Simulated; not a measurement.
**Ag started in the widest void in zincblende ZnSe, 65 atoms, charge +1**

Aim: the barrier for an atom's jump, from a relaxed start and a climbing-image band; single points by other levels frame it (PBEsol and HSE06).

Program: an electronic-structure code, PAW, plane waves. These are calculated values, not measurements.

### 1 The starting cell

65 atoms (32 Zn, 32 Se, 1 Ag); a = 11.267 Å, b = 11.267 Å, c = 11.267 Å, α = 90.00°, β = 90.00°, γ = 90.00°. All atoms were shaken off their sites by about 0.02 Å along each axis. Defect site 1: (0.500, 0.500, 0.750).

Plan of the steps: (2) PBEsol relaxation at the single k point (¼, ¼, ¼), on 1 × NVIDIA GB200 with 8 threads of Arm Neoverse-V2; (3) HSE06 single point at the single k point (¼, ¼, ¼), on 1 × NVIDIA GB200 with 8 threads of Arm Neoverse-V2; (4) PBEsol band at the single k point (¼, ¼, ¼), on 1 × NVIDIA GB200 with 8 threads of Arm Neoverse-V2; (5) HSE06 single point at the single k point (¼, ¼, ¼), on 1 × NVIDIA GB200 with 8 threads of Arm Neoverse-V2.

### 2 PBEsol relaxation in the fixed cell

The input, in.yaml:

```yaml
crystal:
  lattice:
    - [11.266746, 0.000000, 0.000000]
    - [0.000000, 11.266746, 0.000000]
    - [0.000000, 0.000000, 11.266746]
  atoms:
    - { symbol: Zn, position: [0.000344, 0.999651, 0.999239] }
    - { symbol: Zn, position: [0.002331, 0.996967, 0.500288] }
    - { symbol: Zn, position: [0.996286, 0.502692, 0.999105] }
    - { symbol: Zn, position: [0.000314, 0.498837, 0.500098] }
    - { symbol: Zn, position: [0.501217, 0.001186, 0.002102] }
    - { symbol: Zn, position: [0.501506, 0.998922, 0.502055] }
    - { symbol: Zn, position: [0.499559, 0.502034, 0.999499] }
    - { symbol: Zn, position: [0.499888, 0.500665, 0.500907] }
    - { symbol: Zn, position: [0.250805, 0.251814, 0.003192] }
    - { symbol: Zn, position: [0.246683, 0.249600, 0.500032] }
    - { symbol: Zn, position: [0.246215, 0.755340, 0.000002] }
    - { symbol: Zn, position: [0.249405, 0.751986, 0.499121] }
    - { symbol: Zn, position: [0.751341, 0.249846, 0.996739] }
    - { symbol: Zn, position: [0.749734, 0.251497, 0.504234] }
    - { symbol: Zn, position: [0.747737, 0.745246, 0.998024] }
    - { symbol: Zn, position: [0.751299, 0.748071, 0.499173] }
    - { symbol: Zn, position: [0.249017, 0.002688, 0.247162] }
    - { symbol: Zn, position: [0.249439, 0.000229, 0.747628] }
    - { symbol: Zn, position: [0.245676, 0.498016, 0.252705] }
    - { symbol: Zn, position: [0.250133, 0.500720, 0.751867] }
    - { symbol: Zn, position: [0.752093, 0.000162, 0.250215] }
    - { symbol: Zn, position: [0.749634, 0.000011, 0.749674] }
    - { symbol: Zn, position: [0.749809, 0.497514, 0.252468] }
    - { symbol: Zn, position: [0.751358, 0.502395, 0.749670] }
    - { symbol: Zn, position: [0.000430, 0.252212, 0.249752] }
    - { symbol: Zn, position: [0.001325, 0.248647, 0.748605] }
    - { symbol: Zn, position: [0.999257, 0.751217, 0.251668] }
    - { symbol: Zn, position: [0.998231, 0.747505, 0.748067] }
    - { symbol: Zn, position: [0.500403, 0.248058, 0.249206] }
    - { symbol: Zn, position: [0.497753, 0.250891, 0.748250] }
    - { symbol: Zn, position: [0.497568, 0.749426, 0.250806] }
    - { symbol: Zn, position: [0.502258, 0.751432, 0.748583] }
    - { symbol: Se, position: [0.124269, 0.125371, 0.124303] }
    - { symbol: Se, position: [0.123237, 0.125013, 0.621886] }
    - { symbol: Se, position: [0.123198, 0.625350, 0.125932] }
    - { symbol: Se, position: [0.124623, 0.626974, 0.624636] }
    - { symbol: Se, position: [0.623917, 0.123167, 0.127144] }
    - { symbol: Se, position: [0.623208, 0.126732, 0.625713] }
    - { symbol: Se, position: [0.624600, 0.623320, 0.126816] }
    - { symbol: Se, position: [0.621924, 0.624111, 0.624729] }
    - { symbol: Se, position: [0.374740, 0.373618, 0.123529] }
    - { symbol: Se, position: [0.373091, 0.377424, 0.624434] }
    - { symbol: Se, position: [0.377734, 0.876252, 0.126789] }
    - { symbol: Se, position: [0.374197, 0.875276, 0.624972] }
    - { symbol: Se, position: [0.874898, 0.376938, 0.124448] }
    - { symbol: Se, position: [0.876599, 0.375851, 0.625032] }
    - { symbol: Se, position: [0.874984, 0.875566, 0.124642] }
    - { symbol: Se, position: [0.873088, 0.876914, 0.627666] }
    - { symbol: Se, position: [0.375868, 0.124957, 0.374973] }
    - { symbol: Se, position: [0.375199, 0.123632, 0.873110] }
    - { symbol: Se, position: [0.376869, 0.624813, 0.375951] }
    - { symbol: Se, position: [0.374678, 0.622206, 0.871710] }
    - { symbol: Se, position: [0.873190, 0.123344, 0.376153] }
    - { symbol: Se, position: [0.875626, 0.125066, 0.873451] }
    - { symbol: Se, position: [0.875649, 0.626063, 0.375227] }
    - { symbol: Se, position: [0.875112, 0.628210, 0.875328] }
    - { symbol: Se, position: [0.122488, 0.375514, 0.375128] }
    - { symbol: Se, position: [0.128479, 0.373788, 0.875916] }
    - { symbol: Se, position: [0.123353, 0.873512, 0.375441] }
    - { symbol: Se, position: [0.125783, 0.875284, 0.874917] }
    - { symbol: Se, position: [0.623578, 0.373258, 0.370963] }
    - { symbol: Se, position: [0.626084, 0.374611, 0.878096] }
    - { symbol: Se, position: [0.624991, 0.874188, 0.373949] }
    - { symbol: Se, position: [0.625609, 0.875546, 0.875929] }
    - { symbol: Ag, position: [0.499313, 0.499563, 0.751438] }
  symmetry: { detect: false }
kpoints:
  mp_grid: { grid: [1, 1, 1], shift: [0.25, 0.25, 0.25] }
hamiltonian:
  xc: pbesol
total_charge: 1
scf:
  occupations: { method: fermi_dirac, width: 0.01 }
relax:
  f_tol: 0.03
  max_steps: 80
  escape_saddle: false
  adjacent_minimum: "off"
output:
  forces: true
  eigenvalues: true
  populations: true
  charged_corrections: { epsilon: 8.6 }
```

Run with:

```sh
dft run in.yaml --threads 8 --pin off --max-ram 118750MiB --runs-dir r --events-out ev --progress --plain --backend cuda --devices 0, --max-vram 170GiB
```

From the report of the run (the log itself wasn't saved):

| item | value |
| --- | --- |
| plane waves | 28017 |
| k points | 1 |
| bands | 549 |
| electrons | 914 |
| SCF iterations of the last step | 7 |
| free energy (eV) | -286135.1701 |
| E at zero smearing (eV) | -286135.1701 |
| Fermi energy (eV) | 8.141 |
| largest force (eV/Å) | 0.032 on atom 65 |
| monopole term (eV) | 0.211 |

Wall time 4.6 s (1 × NVIDIA GB200 with 8 threads of Arm Neoverse-V2, shared host); peak host memory 2.1 GiB.

Recorded steps of the relaxation:

| accepted step | energy change (eV) | largest force component (eV/Å) | SCF cycles |
| --- | --- | --- | --- |
| 1 | 0.000 | 1.866 | 7 |
| 2 | -1.075 | 0.279 | 6 |
| 3 | -1.149 | 0.054 | 7 |
| 4 | -1.152 | 0.021 | 7 |

Largest shifts, less the median shift:

| atom | shift (Å) | dx | dy | dz |
| --- | --- | --- | --- | --- |
| Zn13 | 0.218 | 0.103 | -0.109 | 0.159 |
| Zn16 | 0.206 | 0.105 | 0.145 | -0.102 |
| Se52 | 0.196 | -0.079 | 0.123 | 0.131 |
| Zn10 | 0.187 | -0.085 | -0.116 | -0.119 |
| Se40 | 0.176 | 0.124 | 0.101 | -0.074 |
| Se42 | 0.175 | -0.082 | -0.126 | -0.090 |
| Zn11 | 0.156 | -0.072 | 0.062 | 0.124 |
| Se62 | 0.122 | 0.075 | -0.076 | 0.059 |

The shell about the placed atom Ag65 (Å):

| atom | before (Å) | after (Å) | own shift (Å) |
| --- | --- | --- | --- |
| Se42 | 2.442 | 2.590 | 0.180 |
| Se62 | 2.461 | 2.597 | 0.119 |
| Se40 | 2.432 | 2.598 | 0.175 |
| Se52 | 2.391 | 2.599 | 0.194 |
| Zn8 | 2.823 | 2.850 | 0.058 |
| Zn30 | 2.802 | 2.851 | 0.065 |
| Zn20 | 2.807 | 2.852 | 0.057 |
| Zn24 | 2.840 | 2.888 | 0.046 |

Top filled level 7.023 eV, lowest empty level 9.252 eV: 2.23 eV apart at the single k point (¼, ¼, ¼).

### 3 HSE06 on the final geometry

The input, in.yaml:

```yaml
crystal:
  lattice:
    - [11.266746, 0.000000, 0.000000]
    - [0.000000, 11.266746, 0.000000]
    - [0.000000, 0.000000, 11.266746]
  atoms:
    - { symbol: Zn, position: [0.999736, 0.000042, 0.000553] }
    - { symbol: Zn, position: [0.999622, 0.000117, 0.499346] }
    - { symbol: Zn, position: [0.000047, 0.500300, 0.999245] }
    - { symbol: Zn, position: [0.999805, 0.500221, 0.501116] }
    - { symbol: Zn, position: [0.499872, 0.000528, 0.999247] }
    - { symbol: Zn, position: [0.499813, 0.000139, 0.501142] }
    - { symbol: Zn, position: [0.499984, 0.500419, 0.005168] }
    - { symbol: Zn, position: [0.499857, 0.500319, 0.495779] }
    - { symbol: Zn, position: [0.249092, 0.249679, 0.000712] }
    - { symbol: Zn, position: [0.238891, 0.239156, 0.489104] }
    - { symbol: Zn, position: [0.239566, 0.760746, 0.010593] }
    - { symbol: Zn, position: [0.249142, 0.750859, 0.499441] }
    - { symbol: Zn, position: [0.760265, 0.240084, 0.010434] }
    - { symbol: Zn, position: [0.750340, 0.249656, 0.499563] }
    - { symbol: Zn, position: [0.750482, 0.751012, 0.000835] }
    - { symbol: Zn, position: [0.760416, 0.760794, 0.489758] }
    - { symbol: Zn, position: [0.249080, 0.000033, 0.249880] }
    - { symbol: Zn, position: [0.250769, 0.000273, 0.750181] }
    - { symbol: Zn, position: [0.250801, 0.500107, 0.250171] }
    - { symbol: Zn, position: [0.245337, 0.500442, 0.750322] }
    - { symbol: Zn, position: [0.750235, 0.000275, 0.250055] }
    - { symbol: Zn, position: [0.748813, 0.000418, 0.750336] }
    - { symbol: Zn, position: [0.748841, 0.500283, 0.250390] }
    - { symbol: Zn, position: [0.754767, 0.500257, 0.750449] }
    - { symbol: Zn, position: [0.999537, 0.249451, 0.249951] }
    - { symbol: Zn, position: [0.999793, 0.251134, 0.750040] }
    - { symbol: Zn, position: [0.999845, 0.750550, 0.249914] }
    - { symbol: Zn, position: [0.999955, 0.749319, 0.750072] }
    - { symbol: Zn, position: [0.499758, 0.251125, 0.250131] }
    - { symbol: Zn, position: [0.499739, 0.245750, 0.750083] }
    - { symbol: Zn, position: [0.499951, 0.749317, 0.250422] }
    - { symbol: Zn, position: [0.499994, 0.755118, 0.750085] }
    - { symbol: Se, position: [0.124264, 0.124671, 0.124940] }
    - { symbol: Se, position: [0.122924, 0.123361, 0.626019] }
    - { symbol: Se, position: [0.123395, 0.623639, 0.126248] }
    - { symbol: Se, position: [0.124396, 0.625730, 0.624161] }
    - { symbol: Se, position: [0.623401, 0.123715, 0.126337] }
    - { symbol: Se, position: [0.625226, 0.124835, 0.624304] }
    - { symbol: Se, position: [0.625521, 0.625930, 0.125416] }
    - { symbol: Se, position: [0.632681, 0.632931, 0.617756] }
    - { symbol: Se, position: [0.373946, 0.374350, 0.124973] }
    - { symbol: Se, position: [0.365594, 0.366118, 0.616079] }
    - { symbol: Se, position: [0.376116, 0.876435, 0.126392] }
    - { symbol: Se, position: [0.373829, 0.875074, 0.624274] }
    - { symbol: Se, position: [0.876099, 0.376455, 0.126485] }
    - { symbol: Se, position: [0.874603, 0.374347, 0.624296] }
    - { symbol: Se, position: [0.874802, 0.875201, 0.125198] }
    - { symbol: Se, position: [0.876033, 0.876620, 0.626262] }
    - { symbol: Se, position: [0.375685, 0.123138, 0.373200] }
    - { symbol: Se, position: [0.373841, 0.124943, 0.875550] }
    - { symbol: Se, position: [0.373938, 0.625631, 0.374713] }
    - { symbol: Se, position: [0.367451, 0.633035, 0.882958] }
    - { symbol: Se, position: [0.874561, 0.124805, 0.374748] }
    - { symbol: Se, position: [0.876028, 0.123588, 0.873708] }
    - { symbol: Se, position: [0.876149, 0.623820, 0.373473] }
    - { symbol: Se, position: [0.875050, 0.625905, 0.875800] }
    - { symbol: Se, position: [0.122833, 0.376004, 0.373202] }
    - { symbol: Se, position: [0.124400, 0.374332, 0.875464] }
    - { symbol: Se, position: [0.124285, 0.875068, 0.374595] }
    - { symbol: Se, position: [0.123155, 0.876385, 0.873604] }
    - { symbol: Se, position: [0.625202, 0.374332, 0.374792] }
    - { symbol: Se, position: [0.632513, 0.367793, 0.882929] }
    - { symbol: Se, position: [0.623459, 0.876576, 0.373529] }
    - { symbol: Se, position: [0.625258, 0.875461, 0.875808] }
    - { symbol: Ag, position: [0.498444, 0.498756, 0.748759] }
  symmetry: { detect: false }
kpoints:
  mp_grid: { grid: [1, 1, 1], shift: [0.25, 0.25, 0.25] }
hamiltonian:
  xc: hse06
total_charge: 1
scf:
  occupations: { method: fermi_dirac, width: 0.01 }
output:
  forces: true
  eigenvalues: true
  populations: true
  charged_corrections: { epsilon: 8.6 }
  eigenstates: { kpoints: [[0.25, 0.25, 0.25]], e_range: [-6.0, 6.0], localisation: true }
```

Run with:

```sh
dft run in.yaml --threads 8 --pin off --max-ram 118750MiB --runs-dir r --events-out ev --progress --plain --backend cuda --devices 0, --max-vram 170GiB
```

Only the run's report was kept, not its log:

| item | value |
| --- | --- |
| plane waves | 28017 |
| k points | 1 |
| bands | 549 |
| electrons | 914 |
| SCF iterations | 20 |
| outer exchange loops | 2 |
| free energy (eV) | -288917.4427 |
| E at zero smearing (eV) | -288917.4427 |
| Fermi energy (eV) | 8.195 |
| largest force (eV/Å) | 0.106 on atom 8 |
| monopole term (eV) | 0.211 |

It took 43 s on 1 × NVIDIA GB200 with 8 threads of Arm Neoverse-V2, shared host; peak host memory 5.4 GiB.

Top filled level 6.493 eV, lowest empty level 9.889 eV: 3.40 eV apart at the single k point (¼, ¼, ¼).

The states next to the gap (eigenstates.tsv), from the top filled level:

| level (eV) | spin | filling | atoms sharing it | main element | its share | largest atom |
| --- | --- | --- | --- | --- | --- | --- |
| -0.43 | both | 2.00 | 42.2 | Se | 0.77 | – |
| -0.38 | both | 2.00 | 42.0 | Se | 0.76 | – |
| -0.38 | both | 2.00 | 41.9 | Se | 0.76 | – |
| 0.00 | both | 2.00 | 48.2 | Se | 0.78 | – |
| 0.00 | both | 2.00 | 48.2 | Se | 0.78 | – |
| 3.40 | both | 0.00 | 37.2 | Zn | 0.48 | – |
| 3.80 | both | 0.00 | 47.8 | Zn | 0.55 | – |

The largest force by HSE06 is 0.11 eV/Å, on Zn8: the geometry is not this level's minimum.

### 4 Elastic band between the two sites

Changes to in.yaml since step 3:

```diff
@@ -75,3 +75,3 @@
 hamiltonian:
-  xc: hse06
+  xc: pbesol
 total_charge: 1
@@ -79,7 +79,72 @@
   occupations: { method: fermi_dirac, width: 0.01 }
-output:
-  forces: true
-  eigenvalues: true
-  populations: true
-  charged_corrections: { epsilon: 8.6 }
-  eigenstates: { kpoints: [[0.25, 0.25, 0.25]], e_range: [-6.0, 6.0], localisation: true }
+neb:
+  images: 5
+  f_tol: 0.06
+  max_iterations: 90
+  relax_end_points: true
+  final_atoms:
+    - { symbol: Zn, position: [0.999736, 0.000042, 0.000553] }
+    - { symbol: Zn, position: [0.999622, 0.000117, 0.499346] }
+    - { symbol: Zn, position: [0.000047, 0.500300, 0.999245] }
+    - { symbol: Zn, position: [0.999805, 0.500221, 0.501116] }
+    - { symbol: Zn, position: [0.499872, 0.000528, 0.999247] }
+    - { symbol: Zn, position: [0.499813, 0.000139, 0.501142] }
+    - { symbol: Zn, position: [0.499984, 0.500419, 0.005168] }
+    - { symbol: Zn, position: [0.499857, 0.500319, 0.495779] }
+    - { symbol: Zn, position: [0.249092, 0.249679, 0.000712] }
+    - { symbol: Zn, position: [0.238891, 0.239156, 0.489104] }
+    - { symbol: Zn, position: [0.239566, 0.760746, 0.010593] }
+    - { symbol: Zn, position: [0.249142, 0.750859, 0.499441] }
+    - { symbol: Zn, position: [0.760265, 0.240084, 0.010434] }
+    - { symbol: Zn, position: [0.750340, 0.249656, 0.499563] }
+    - { symbol: Zn, position: [0.750482, 0.751012, 0.000835] }
+    - { symbol: Zn, position: [0.760416, 0.760794, 0.489758] }
+    - { symbol: Zn, position: [0.249080, 0.000033, 0.249880] }
+    - { symbol: Zn, position: [0.250769, 0.000273, 0.750181] }
+    - { symbol: Zn, position: [0.250801, 0.500107, 0.250171] }
+    - { symbol: Zn, position: [0.245337, 0.500442, 0.750322] }
+    - { symbol: Zn, position: [0.750235, 0.000275, 0.250055] }
+    - { symbol: Zn, position: [0.748813, 0.000418, 0.750336] }
+    - { symbol: Zn, position: [0.748841, 0.500283, 0.250390] }
+    - { symbol: Zn, position: [0.754767, 0.500257, 0.750449] }
+    - { symbol: Zn, position: [0.999537, 0.249451, 0.249951] }
+    - { symbol: Zn, position: [0.999793, 0.251134, 0.750040] }
+    - { symbol: Zn, position: [0.999845, 0.750550, 0.249914] }
+    - { symbol: Zn, position: [0.999955, 0.749319, 0.750072] }
+    - { symbol: Zn, position: [0.499758, 0.251125, 0.250131] }
+    - { symbol: Zn, position: [0.499739, 0.245750, 0.750083] }
+    - { symbol: Zn, position: [0.499951, 0.749317, 0.250422] }
+    - { symbol: Zn, position: [0.499994, 0.755118, 0.750085] }
+    - { symbol: Se, position: [0.124264, 0.124671, 0.124940] }
+    - { symbol: Se, position: [0.122924, 0.123361, 0.626019] }
+    - { symbol: Se, position: [0.123395, 0.623639, 0.126248] }
+    - { symbol: Se, position: [0.124396, 0.625730, 0.624161] }
+    - { symbol: Se, position: [0.623401, 0.123715, 0.126337] }
+    - { symbol: Se, position: [0.625226, 0.124835, 0.624304] }
+    - { symbol: Se, position: [0.625521, 0.625930, 0.125416] }
+    - { symbol: Se, position: [0.632681, 0.632931, 0.617756] }
+    - { symbol: Se, position: [0.373946, 0.374350, 0.124973] }
+    - { symbol: Se, position: [0.365594, 0.366118, 0.616079] }
+    - { symbol: Se, position: [0.376116, 0.876435, 0.126392] }
+    - { symbol: Se, position: [0.373829, 0.875074, 0.624274] }
+    - { symbol: Se, position: [0.876099, 0.376455, 0.126485] }
+    - { symbol: Se, position: [0.874603, 0.374347, 0.624296] }
+    - { symbol: Se, position: [0.874802, 0.875201, 0.125198] }
+    - { symbol: Se, position: [0.876033, 0.876620, 0.626262] }
+    - { symbol: Se, position: [0.375685, 0.123138, 0.373200] }
+    - { symbol: Se, position: [0.373841, 0.124943, 0.875550] }
+    - { symbol: Se, position: [0.373938, 0.625631, 0.374713] }
+    - { symbol: Se, position: [0.367451, 0.633035, 0.882958] }
+    - { symbol: Se, position: [0.874561, 0.124805, 0.374748] }
+    - { symbol: Se, position: [0.876028, 0.123588, 0.873708] }
+    - { symbol: Se, position: [0.876149, 0.623820, 0.373473] }
+    - { symbol: Se, position: [0.875050, 0.625905, 0.875800] }
+    - { symbol: Se, position: [0.122833, 0.376004, 0.373202] }
+    - { symbol: Se, position: [0.124400, 0.374332, 0.875464] }
+    - { symbol: Se, position: [0.124285, 0.875068, 0.374595] }
+    - { symbol: Se, position: [0.123155, 0.876385, 0.873604] }
+    - { symbol: Se, position: [0.625202, 0.374332, 0.374792] }
+    - { symbol: Se, position: [0.632513, 0.367793, 0.882929] }
+    - { symbol: Se, position: [0.623459, 0.876576, 0.373529] }
+    - { symbol: Se, position: [0.625258, 0.875461, 0.875808] }
+    - { symbol: Ag, position: [0.623444, 0.623756, 0.873759] }
```

Run with:

```sh
dft run in.yaml --threads 8 --pin off --max-ram 118750MiB --runs-dir r --events-out ev --progress --plain --backend cuda --devices 0, --max-vram 170GiB
```

From the report of the run (the log itself wasn't saved):

| item | value |
| --- | --- |
| plane waves | 28017 |
| k points | 1 |
| bands | 549 |
| electrons | 914 |
| SCF iterations of the last step | 7 |
| free energy (eV) | -286134.9322 |
| E at zero smearing (eV) | -286134.9322 |
| Fermi energy (eV) | 8.131 |
| largest force (eV/Å) | 0.025 on atom 62 |

Run time: 30 s. Hardware: 1 × NVIDIA GB200 with 8 threads of Arm Neoverse-V2, shared host; peak host memory 3.3 GiB.

The converged band, image by image:

| image | path (Å) | energy (eV) | Ag65: x | y | z (Å) |
| --- | --- | --- | --- | --- | --- |
| 0 | 0.00 | 0.000 | 5.613 | 5.617 | 8.433 |
| 1 | 0.43 | 0.059 | 5.782 | 5.786 | 8.602 |
| 2 | 0.86 | 0.183 | 6.005 | 6.010 | 8.825 |
| 3 | 1.30 | 0.238 | 6.242 | 6.247 | 9.062 |
| 4 | 1.82 | 0.156 | 6.529 | 6.534 | 9.350 |
| 5 | 2.34 | -0.031 | 6.810 | 6.815 | 9.631 |
| 6 | 2.86 | -0.137 | 7.037 | 7.041 | 9.857 |

At the highest image the nearest atoms to Ag65 are Se40 at 2.52 Å, Se62 at 2.52 Å, Se52 at 2.52 Å, Zn24 at 2.57 Å, Zn32 at 2.57 Å.

The barrier read from these images is 0.24 eV, at the single k point (¼, ¼, ¼) in a cell of 65 atoms; the order of the top was left open.

(Part 1 of 2 ends here.)
